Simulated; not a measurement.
# SnC2: lattice vibrations and screening

Aim: for SnC2, relax the cell, relax to small forces and stress, compute the phonons at Γ and, if it has a gap, its response to an electric field and read the electric field gradients at the nuclei.

Computed with an electronic-structure code (DFT PBEsol, scalar-relativistic, plane waves, PAW, unless a step's input says otherwise).

### 1 The system as given

The structure is orthorhombic, space group Immm (No. 71). Conventional cell: a = 3.448 Å, b = 4.446 Å, c = 4.877 Å, α = 90.00°, β = 90.00°, γ = 90.00°. Sn (site symmetry mmm) is surrounded by 8 C at 2.39 to 2.50 Å. C (site symmetry m2m) is surrounded by 1 C at 1.14 Å.

Coordinates:

```
Sn C
1.0
    -1.72388    2.22277    2.43827
     1.72388   -2.22277    2.43827
     1.72388    2.22277   -2.43827
Sn C
1 2
Cartesian
  0.0000 0.0000 0.0000
  1.7239 1.6504 0.0000
  0.0000 0.5724 2.4383
```

This is a trial structure built by rule; it need not be a known or stable form of this composition.

### 2 Probe: one point at the start

The input, input.yaml:

```yaml
crystal:
  lattice:
    - [-1.7238755, 2.2227718019, 2.4382656833]
    - [1.7238755, -2.2227718019, 2.4382656833]
    - [1.7238755, 2.2227718019, -2.4382656833]
  atoms:
    - { symbol: Sn, position: [0.0, 0.0, 0.0] }
    - { symbol: C, position: [0.37123907, 0.5, 0.87123907] }
    - { symbol: C, position: [0.62876093, 0.5, 0.12876093] }
basis:
  ecutwfc: 420
kpoints:
  mp_grid: { grid: [6, 6, 6] }
hamiltonian:
  xc: pbesol
scf:
  occupations: { method: gaussian, width: 0.1 }
output:
  forces: true
  stress: true
  eigenvalues: true
```

Output, shortened:

```text
Warning: RAYON_NUM_THREADS=1 ignored (pool sized by the plan → 1); use --threads N
[...]
Pseudopotentials: kind: paw
Pseudopotential: Sn, paw, valence charge 14, recommended cutoff 420 eV (normal), Sn.paw
Pseudopotential: C, paw, valence charge 4, recommended cutoff 420 eV (normal), C.paw
Functional definition: PBEsol
[...]
Crystal: 3 atoms, lattice volume = 37.372 Å³
Basis set: ecut = 420 eV, 715 PW (Γ), exchange–correlation on 50×50×50 points (8 copies of the dense FFT grid, shifted against one another)
Bands: 15, of which v1, the nominal top of the filled ones, is band 11 counted from 1 (10 counted from 0)
Symmetry: 8 space group operations
Space group: Immm (ITA 71), of the structure as read, at distance tolerance 3.3e-5 Å
[...]
SCF converged after 7 iterations
Free energy (F): -6438.083817 eV
[...]
E sigma→0 (E₀):  -6438.081584 eV
Entropy (-TS):   -0.004465 eV (-1.488 meV/atom)
Fermi energy:    12.762894 eV
[...]
--- Forces (eV/Å), atoms counted from 1 ---
  atom   1  Sn     0.00000000     0.00000000     0.00000000
  atom   2  C      0.00000000   -15.02860901     0.00000000
  atom   3  C     -0.00000000    15.02860901     0.00000000
[...]
--- Stress (GPa, compression-positive) ---
       12.780050       0.000000       0.000000
        0.000000      80.774796      -0.000000
        0.000000      -0.000000      27.979006
  P = ⅓ Tr σ = 40.5113 GPa (405.113 kbar)
--- Band table (eV; the first three rows and the last of 46) ---
  k-point 0: bands = ["-9.6924", "-9.6360", "-9.5967", "-9.5290", "-9.5065", "-5.4613", "2.8415", "6.2384", "6.6788", "7.9102", "12.8985", "15.0870", "15.5134", "17.5620", "17.7249"]
[...]
```

It took 1.6 s on 1 thread of an Arm CPU, shared host; peak memory 0.3 GiB.

From the probe: pressure 40.5 GPa, largest force 15.03 eV/Å, gap on this mesh none (metal). Stress or forces are large, so a loose relaxation on a coarse mesh comes first.

### 3 Rough relaxation on the coarse mesh

Changes to input.yaml since step 2:

```diff
@@ -12,3 +12,3 @@
 kpoints:
-  mp_grid: { grid: [6, 6, 6] }
+  mp_grid: { grid: [8, 8, 8] }
 hamiltonian:
@@ -21 +21,6 @@
   eigenvalues: true
+relax:
+  adjacent_minimum: "off"
+  f_tol: 0.05
+  max_steps: 80
+  cell: { stress_tol: 0.5 }
```

Output:

```text
Warning: RAYON_NUM_THREADS=1 ignored (pool sized by the plan → 1); use --threads N
Engine: dft, aarch64-unknown-linux-gnu
Pseudopotentials: kind: paw
Pseudopotential: Sn, paw, valence charge 14, recommended cutoff 420 eV (normal), Sn.paw
Pseudopotential: C, paw, valence charge 4, recommended cutoff 420 eV (normal), C.paw
Functional definition: PBEsol
  exchange = pbesol_x
  correlation = pbesol_c
Crystal: 3 atoms, lattice volume = 37.372 Å³
Basis set: ecut = 420 eV, 715 PW (Γ), exchange–correlation on 50×50×50 points (8 copies of the dense FFT grid, shifted against one another)
Bands: 15, of which v1, the nominal top of the filled ones, is band 11 counted from 1 (10 counted from 0)
Symmetry: 8 space group operations
Space group: Immm (ITA 71), of the structure as read, at distance tolerance 3.3e-5 Å
k-points: 95 of 512
Non-local potential: Sn, projectors of the file, l = 0: 2, l = 1: 2, l = 2: 2, l = 3: 2
Non-local potential: C, projectors of the file, l = 0: 2, l = 1: 2, l = 2: 1
PAW form: soft (Blöchl's): semilocal exchange-correlation on the pseudo side does not see the compensation charge
PAW frozen core: Sn, regenerated for the run's functional, and the local potential with it (the file was generated under x = pbe(κ = 0.804, μ = 0.2195149727645171), c = pbe(β = 0.06672455060314922))
PAW frozen core: C, regenerated for the run's functional, and the local potential with it (the file was generated under x = pbe(κ = 0.804, μ = 0.2195149727645171), c = pbe(β = 0.06672455060314922))
PAW one-centre angular grid: Sn, 590 points (default); XC on 64 Gauss nodes
PAW one-centre angular grid: C, 110 points (default); XC on 64 Gauss nodes
Initial density: superposition of atomic densities (neutral atoms: chi_scale 0, normalization atom), corrected by the library's trained network
Initial wavefunctions: pseudopotential atomic-orbital guess
Functional: x = pbesol(κ = 0.804, μ = 0.12345679012345678), c = pbesol(β = 0.046)
SCF iter   1: F=—  HF=-6438.088530 eV  |F-HF|=—  |Δ(HF+E_count)|=         —  Δρ=1.09e-2  dr2=3.25e-2  ethr=1.77e-3  ⟨swp⟩=5.4  Hψ=7731  notcnv=0
preconditioner: auto → Kerker (q_TF=auto, 2.498 Å⁻¹)  [metal: Δε(μ)=0.038 eV  Ē_g=18.027 eV  σ=0.100 eV  W_gap=0.21  n_scr=12 (ndim 8)  ℏωp=28.5 eV  f_vac=0.000  D(μ)=0.58/eV (n_scr^D=0)]
SCF iter   2: F=—  HF=-6438.082349 eV  |F-HF|=—  |Δ(HF+E_count)|=   6.18e-3  Δρ=6.36e-3  dr2=1.12e-2  ethr=1.48e-4  ⟨swp⟩=1.0  Hψ=2185  notcnv=0
SCF iter   3: F=—  HF=-6438.079728 eV  |F-HF|=—  |Δ(HF+E_count)|=   2.62e-3  Δρ=9.88e-4  dr2=3.54e-4  ethr=5.08e-5  ⟨swp⟩=2.7  Hψ=1969  notcnv=0
SCF iter   4: F=—  HF=-6438.079686 eV  |F-HF|=—  |Δ(HF+E_count)|=   4.12e-5  Δρ=2.78e-4  dr2=2.64e-5  ethr=1.61e-6  ⟨swp⟩=2.0  Hψ=2417  notcnv=0
SCF iter   5: F=—  HF=-6438.079682 eV  |F-HF|=—  |Δ(HF+E_count)|=   4.79e-6  Δρ=8.04e-5  dr2=2.09e-6  ethr=1.20e-7  ⟨swp⟩=2.0  Hψ=1975  notcnv=0
SCF iter   6: F=—  HF=-6438.079683 eV  |F-HF|=—  |Δ(HF+E_count)|=   9.65e-7  Δρ=1.96e-5  dr2=1.44e-7  ethr=9.51e-9  ⟨swp⟩=2.5  Hψ=2050  notcnv=0
SCF iter   7: F=-6438.079683 eV  HF=-6438.079683 eV  |F-HF|=1.39e-9  |Δ(HF+E_count)|=   8.40e-8  Δρ=4.08e-6  dr2=8.99e-9  ethr=4.55e-10  ⟨swp⟩=5.4  Hψ=5964  notcnv=0
SCF 1 converged in 7 iterations: F = -6438.079683 eV  dr2 = 8.99e-9
relax step   1: F+E_penalty+E_count = -6438.07968270 eV  Δ(F+E_penalty+E_count) = +0.000e0 eV  max|allowed force component| = 1.497e1 eV/Å  Δτ_max = 0.0000 Å  P = +40.527 GPa  Ω = 37.372 Å³  (7 SCF iters, dr2 threshold 1.00e-7 eV, accepted)
Crystal: 3 atoms, lattice volume = 41.184 Å³
Basis set: ecut = 420 eV, 823 PW (Γ), exchange–correlation on 50×50×50 points (8 copies of the dense FFT grid, shifted against one another)
Initial density: handed on by an earlier stage of this run
Initial wavefunctions: those handed on with the density
SCF iter   1: F=—  HF=-6439.664088 eV  |F-HF|=—  |Δ(HF+E_count)|=         —  Δρ=4.45e-2  dr2=9.72e-1  ethr=3.10e-3  ⟨swp⟩=6.4  Hψ=8468  notcnv=0
preconditioner: auto → Kerker (q_TF=auto, 2.458 Å⁻¹)  [metal: Δε(μ)=0.028 eV  Ē_g=17.393 eV  σ=0.100 eV  W_gap=0.16  n_scr=14 (ndim 8)  ℏωp=27.1 eV  f_vac=0.008  D(μ)=0.74/eV (n_scr^D=0)]
SCF iter   2: F=—  HF=-6439.400420 eV  |F-HF|=—  |Δ(HF+E_count)|=   2.64e-1  Δρ=2.05e-2  dr2=2.00e-1  ethr=3.10e-3  ⟨swp⟩=2.0  Hψ=2577  notcnv=0  defer=1
SCF iter   3: F=—  HF=-6439.334044 eV  |F-HF|=—  |Δ(HF+E_count)|=   6.64e-2  Δρ=2.84e-3  dr2=2.40e-3  ethr=9.10e-4  ⟨swp⟩=2.0  Hψ=2373  notcnv=0  defer=1
SCF iter   4: F=—  HF=-6439.334765 eV  |F-HF|=—  |Δ(HF+E_count)|=   7.20e-4  Δρ=7.71e-4  dr2=3.65e-4  ethr=1.09e-5  ⟨swp⟩=2.1  Hψ=2025  notcnv=0  defer=1
SCF iter   5: F=—  HF=-6439.334849 eV  |F-HF|=—  |Δ(HF+E_count)|=   8.41e-5  Δρ=2.56e-4  dr2=3.42e-5  ethr=1.66e-6  ⟨swp⟩=2.7  Hψ=2340  notcnv=0  defer=1
SCF iter   6: F=—  HF=-6439.334862 eV  |F-HF|=—  |Δ(HF+E_count)|=   1.25e-5  Δρ=8.87e-5  dr2=4.02e-6  ethr=1.56e-7  ⟨swp⟩=3.0  Hψ=2625  notcnv=0  defer=1
SCF iter   7: F=-6439.334861 eV  HF=-6439.334861 eV  |F-HF|=7.73e-8  |Δ(HF+E_count)|=   2.67e-7  Δρ=2.34e-5  dr2=2.10e-7  ethr=1.36e-9  ⟨swp⟩=4.6  Hψ=7098  notcnv=0
SCF 2 converged in 7 iterations: F = -6439.334861 eV  dr2 = 2.10e-7
relax step   2: F+E_penalty+E_count = -6439.33486118 eV  Δ(F+E_penalty+E_count) = -1.255e0 eV  max|allowed force component| = 2.355e0 eV/Å  Δτ_max = 0.0500 Å  P = +7.130 GPa  Ω = 41.184 Å³  energy of the carried Pulay correction = -8.184e-3 eV  (7 SCF iters, dr2 threshold 3.00e-7 eV, accepted)
Crystal: 3 atoms, lattice volume = 42.759 Å³
Basis set: ecut = 420 eV, 837 PW (Γ), exchange–correlation on 50×50×50 points (8 copies of the dense FFT grid, shifted against one another)
iter 1 solved again at ethr=2.05e-4 eV; its pass at ethr=3.10e-3 eV (dr2=4.51e-2 eV) is discarded
SCF iter   1: F=—  HF=-6439.431930 eV  |F-HF|=—  |Δ(HF+E_count)|=         —  Δρ=9.15e-3  dr2=4.51e-2  ethr=2.05e-4  ⟨swp⟩=1.0  Hψ=10952  notcnv=0
preconditioner: auto → Kerker (q_TF=auto, 2.442 Å⁻¹)  [metal: Δε(μ)=0.090 eV  Ē_g=17.191 eV  σ=0.100 eV  W_gap=0.43  n_scr=14 (ndim 8)  ℏωp=26.6 eV  f_vac=0.001  D(μ)=0.40/eV (n_scr^D=0)]
SCF iter   2: F=—  HF=-6439.421114 eV  |F-HF|=—  |Δ(HF+E_count)|=   1.08e-2  Δρ=4.40e-3  dr2=1.07e-2  ethr=2.05e-4  ⟨swp⟩=1.5  Hψ=1543  notcnv=0
SCF iter   3: F=—  HF=-6439.418280 eV  |F-HF|=—  |Δ(HF+E_count)|=   2.83e-3  Δρ=9.03e-4  dr2=4.10e-4  ethr=4.88e-5  ⟨swp⟩=2.0  Hψ=1871  notcnv=0
SCF iter   4: F=—  HF=-6439.418277 eV  |F-HF|=—  |Δ(HF+E_count)|=   2.58e-6  Δρ=2.81e-4  dr2=4.19e-5  ethr=1.86e-6  ⟨swp⟩=2.0  Hψ=1908  notcnv=0
SCF iter   5: F=—  HF=-6439.418268 eV  |F-HF|=—  |Δ(HF+E_count)|=   8.61e-6  Δρ=6.60e-5  dr2=1.65e-6  ethr=1.91e-7  ⟨swp⟩=2.7  Hψ=2424  notcnv=0
SCF iter   6: F=-6439.418269 eV  HF=-6439.418269 eV  |F-HF|=1.11e-7  |Δ(HF+E_count)|=   4.10e-7  Δρ=2.27e-5  dr2=2.71e-7  ethr=1.36e-9  ⟨swp⟩=6.4  Hψ=6874  notcnv=0
SCF 3 converged in 6 iterations: F = -6439.418269 eV  dr2 = 2.71e-7
relax step   3: F+E_penalty+E_count = -6439.41826861 eV  Δ(F+E_penalty+E_count) = -8.341e-2 eV  max|allowed force component| = 1.246e0 eV/Å  Δτ_max = 0.0297 Å  P = +1.425 GPa  Ω = 42.759 Å³  energy of the carried Pulay correction = -1.134e-2 eV  (6 SCF iters, dr2 threshold 3.00e-7 eV, accepted)
[... from here on, the SCF cycles and remarks between the steps are left out ...]
relax step   4: F+E_penalty+E_count = -6439.43938623 eV  Δ(F+E_penalty+E_count) = -2.112e-2 eV  max|allowed force component| = 4.061e-1 eV/Å  Δτ_max = 0.0018 Å  P = -0.609 GPa  Ω = 43.033 Å³  energy of the carried Pulay correction = -1.187e-2 eV  (5 SCF iters, dr2 threshold 3.00e-7 eV, accepted)
relax step   5: F+E_penalty+E_count = -6439.44636593 eV  Δ(F+E_penalty+E_count) = -6.980e-3 eV  max|allowed force component| = 1.618e-1 eV/Å  Δτ_max = 0.0048 Å  P = -1.257 GPa  Ω = 42.895 Å³  energy of the carried Pulay correction = -1.160e-2 eV  (5 SCF iters, dr2 threshold 3.00e-7 eV, accepted)
relax step   6: F+E_penalty+E_count = -6439.48126658 eV  Δ(F+E_penalty+E_count) = -3.490e-2 eV  max|allowed force component| = 4.793e-2 eV/Å  Δτ_max = 0.0241 Å  P = -1.434 GPa  Ω = 41.353 Å³  energy of the carried Pulay correction = -8.526e-3 eV  (6 SCF iters, dr2 threshold 3.00e-7 eV, accepted)
relax step   7: F+E_penalty+E_count = -6439.49897163 eV  Δ(F+E_penalty+E_count) = -1.771e-2 eV  max|allowed force component| = 2.434e-1 eV/Å  Δτ_max = 0.0145 Å  P = +1.933 GPa  Ω = 39.911 Å³  energy of the carried Pulay correction = -5.541e-3 eV  (6 SCF iters, dr2 threshold 3.00e-7 eV, accepted)
relax step   8: F+E_penalty+E_count = -6439.50656685 eV  Δ(F+E_penalty+E_count) = -7.595e-3 eV  max|allowed force component| = 9.262e-2 eV/Å  Δτ_max = 0.0128 Å  P = -0.639 GPa  Ω = 40.994 Å³  energy of the carried Pulay correction = -7.793e-3 eV  (6 SCF iters, dr2 threshold 3.00e-7 eV, accepted)
relax step   9: F+E_penalty+E_count = -6439.50915962 eV  Δ(F+E_penalty+E_count) = -2.593e-3 eV  max|allowed force component| = 3.435e-2 eV/Å  Δτ_max = 0.0068 Å  P = +0.068 GPa  Ω = 40.676 Å³  energy of the carried Pulay correction = -7.138e-3 eV  (5 SCF iters, dr2 threshold 3.00e-7 eV, accepted)
relax step  10: F+E_penalty+E_count = -6439.53198663 eV  Δ(F+E_penalty+E_count) = -2.283e-2 eV  max|allowed force component| = 3.472e-2 eV/Å  Δτ_max = 0.0000 Å  P = +0.602 GPa  Ω = 40.676 Å³  stress off target by 1.25e0 GPa  SCF on the basis re-selected at this cell (its energy is not comparable with the rows above)  (6 SCF iters)
relax step  11: F+E_penalty+E_count = -6439.53307146 eV  Δ(F+E_penalty+E_count) = -1.085e-3 eV  max|allowed force component| = 1.358e-1 eV/Å  Δτ_max = 0.0012 Å  P = -0.380 GPa  Ω = 41.222 Å³  energy of the carried Pulay correction = -1.134e-3 eV  (5 SCF iters, dr2 threshold 3.00e-7 eV, accepted)
relax step  12: F+E_penalty+E_count = -6439.53341341 eV  Δ(F+E_penalty+E_count) = -3.419e-4 eV  max|allowed force component| = 1.717e-2 eV/Å  Δτ_max = 0.0020 Å  P = +0.055 GPa  Ω = 41.229 Å³  energy of the carried Pulay correction = -1.138e-3 eV  (4 SCF iters, dr2 threshold 3.00e-7 eV, accepted)
iter 1 solved again at ethr=2.10e-7 eV; its pass at ethr=3.10e-3 eV (dr2=4.63e-5 eV) is discarded
SCF iter   1: F=—  HF=-6439.534689 eV  |F-HF|=—  |Δ(HF+E_count)|=         —  Δρ=7.53e-5  dr2=3.34e-7  ethr=2.10e-7  ⟨swp⟩=2.4  Hψ=11032  notcnv=0
preconditioner: auto → Kerker (q_TF=auto, 2.457 Å⁻¹)  [metal: Δε(μ)=0.007 eV  Ē_g=17.452 eV  σ=0.100 eV  W_gap=0.04  n_scr=14 (ndim 8)  ℏωp=27.1 eV  f_vac=0.000  D(μ)=1.32/eV (n_scr^D=14)]
SCF iter   2: F=—  HF=-6439.534689 eV  |F-HF|=—  |Δ(HF+E_count)|=   1.42e-7  Δρ=4.03e-5  dr2=9.47e-8  ethr=1.52e-9  ⟨swp⟩=2.7  Hψ=2452  notcnv=0
SCF iter   3: F=-6439.534690 eV  HF=-6439.534690 eV  |F-HF|=3.27e-11  |Δ(HF+E_count)|=   3.04e-7  Δρ=2.93e-6  dr2=1.94e-9  ethr=1.36e-11  ⟨swp⟩=4.4  Hψ=6773  notcnv=0
SCF 13 converged in 3 iterations: F = -6439.534690 eV  dr2 = 1.94e-9
relax step  13: F+E_penalty+E_count = -6439.53468978 eV  Δ(F+E_penalty+E_count) = -1.276e-3 eV  max|allowed force component| = 1.704e-2 eV/Å  Δτ_max = 0.0000 Å  P = +0.054 GPa  Ω = 41.229 Å³  stress off target by 1.25e-1 GPa  SCF on the basis re-selected at this cell (its energy is not comparable with the rows above)  (3 SCF iters)
basis re-selected at this cell: Δ(F+E_penalty+E_count) = -1.276e-3 eV, ΔP = -0.001 GPa vs the last step (what re-selecting the basis moved, of the pressure what is left beyond the Pulay correction that the steps carried, after the strain that the cell walked since its last selection, with what the two solves' SCF thresholds leave and, on support functions, any second-order correction that the steps lacked; it is no measure of the basis error at this ecutwfc). This SCF's stress stands 1.25e-1 GPa from its target on what of the cell is left free (relax.cell.stress_tol is 5.00e-1 GPa) and its largest allowed force component is 1.70e-2 eV/Å (relax.f_tol is 5.00e-2 eV/Å): within both
SCF converged after 3 iterations
Free energy (F): -6439.534690 eV
Harris-Foulkes:  -6439.534690 eV  (|F-HF|=3.27e-11)
Internal energy: -6439.528075 eV  (E = F + TS)
E sigma→0 (E₀):  -6439.531382 eV
Entropy (-TS):   -0.006615 eV (-2.205 meV/atom)
Fermi energy:    10.803321 eV
--- Per-component energies (eV) ---
  E_band       = -69.570311
  E_kinetic    = 360.814965
  E_local      = -1032.084943  (includes V_loc(G=0)·N_el)
  E_nonlocal   = 25.773536
  E_hartree    = 580.248814
  E_xc         = -472.182933
  E_vxc        = -212.573284  (∫ρ·V_xc dr)
  E_paw        = -4258.106422  (= ΣΔE_a)
  E_vpaw       = -371.998823  (= ΣTr[D̂ρ^β])
  E_aug_tail   = 0.000014  (compensation charges beyond the density's cutoff)
  E_ewald      = -1644.318147
  E_core_change = 0.327041  (= ΣΔE_core)
  E_smearing   = -0.006615  (= −TS)
  E_closure    = -0.000000  (closes the sum)
  Σ components = -6439.534690   (vs F -6439.534690, Δ=0.00e0)
--- Forces (eV/Å), atoms counted from 1 ---
  atom   1  Sn     0.00000000     0.00000000    -0.00000000
  atom   2  C      0.00000000    -0.01703744     0.00000000
  atom   3  C      0.00000000     0.01703744     0.00000000
  max |Σ_I F_I| component: 1.58e-30 eV/Å
--- Stress (GPa, compression-positive) ---
       -0.058393       0.000000       0.000000
        0.000000       0.094001       0.000000
        0.000000       0.000000       0.125397
  P = ⅓ Tr σ = 0.0537 GPa (0.537 kbar)
--- Band table (eV; the first three rows and the last of 95) ---
  k-point 0: bands = ["-11.4044", "-11.3010", "-11.2662", "-11.1985", "-11.1835", "-5.5664", "1.8176", "3.7336", "6.9527", "7.2993", "11.1719", "13.0425", "13.4297", "13.5414", "17.1593"]
  k-point 1: bands = ["-11.3897", "-11.2967", "-11.2708", "-11.2167", "-11.1714", "-5.3751", "1.3792", "4.3727", "6.7055", "7.0560", "10.9517", "11.2745", "13.3910", "14.3459", "17.4897"]
  k-point 2: bands = ["-11.3644", "-11.2998", "-11.2683", "-11.2623", "-11.1359", "-4.8369", "0.9099", "4.7459", "6.4805", "6.8773", "8.0138", "10.9370", "14.2059", "15.0312", "17.7796"]
  k-point 94: bands = ["-11.4757", "-11.2373", "-11.2368", "-11.2097", "-11.1804", "-4.1401", "1.8091", "2.3149", "3.1345", "5.9912", "11.7520", "14.1739", "14.6984", "15.6457", "16.1203"]
--- Relaxed structure (11 steps of the walk, 11 accepted, 2 SCFs on fresh bases) ---
  F+E_penalty+E_count = -6439.53468978 eV   max|allowed force component| = 1.704e-2 eV/Å   (the final SCF, on the basis selected at the relaxed cell)
  cell:  # Å, volume = 41.2295 Å³
    - [-1.699281119486649, 2.1540363988896303, 2.8159806302063397]
    - [1.699281119486649, -2.1540363988896303, 2.8159806302063397]
    - [1.699281119486649, 2.1540363988896303, -2.8159806302063397]
  atoms:
    - { symbol: Sn, position: [-3.902162773735893e-19, 1.6544474957146894e-33, -3.902162773735877e-19] }
    - { symbol: C, position: [0.3454717012529356, 0.49999999999999994, 0.8454717012529356] }
    - { symbol: C, position: [0.6545282987470645, 0.5000000000000001, 0.15452829874706442] }
```

Wall time 41 s (1 thread of an Arm CPU, shared host); peak memory 0.35 GiB.

Step by step:

| step | energy from step 1 (eV/cell) | largest force component (eV/Å) | pressure (GPa) | volume (Å³) |
| --- | --- | --- | --- | --- |
| 1 | 0.0000 | 14.9693 | 40.53 | 37.37 |
| 2 | -1.2552 | 2.3547 | 7.13 | 41.18 |
| 3 | -1.3386 | 1.2461 | 1.42 | 42.76 |
| 4 | -1.3597 | 0.4061 | -0.61 | 43.03 |
| 5 | -1.3667 | 0.1618 | -1.26 | 42.89 |
| 6 | -1.4016 | 0.0479 | -1.43 | 41.35 |
| 7 | -1.4193 | 0.2434 | 1.93 | 39.91 |
| 8 | -1.4269 | 0.0926 | -0.64 | 40.99 |
| 9 | -1.4295 | 0.0343 | 0.07 | 40.68 |
| 10 | -1.4523 | 0.0347 | 0.60 | 40.68 |
| 11 | -1.4534 | 0.1358 | -0.38 | 41.22 |
| 12 | -1.4537 | 0.0172 | 0.05 | 41.23 |
| 13 | -1.4550 | 0.0170 | 0.05 | 41.23 |

Step 1 is the start. Steps 10, 13 each repeat the geometry before them on a plane-wave basis chosen anew, so the energy can jump there without any move.

Lengths and angles in the start's conventional setting:

|  | before | after | change |
| --- | --- | --- | --- |
| a (Å) | 3.448 | 3.399 | -1.4 % |
| b (Å) | 4.446 | 4.308 | -3.1 % |
| c (Å) | 4.877 | 5.632 | +15.5 % |
| volume (Å³/atom) | 12.46 | 13.74 | +10.3 % |
| shortest distance (Å) | 1.145 | 1.331 | +16.3 % |
| space group (0.01 Å) | Immm | Immm | same |

Forces and stress were held to the start's 8 operations: a distortion of lower symmetry was not tested.

[end of part 1 of 4]
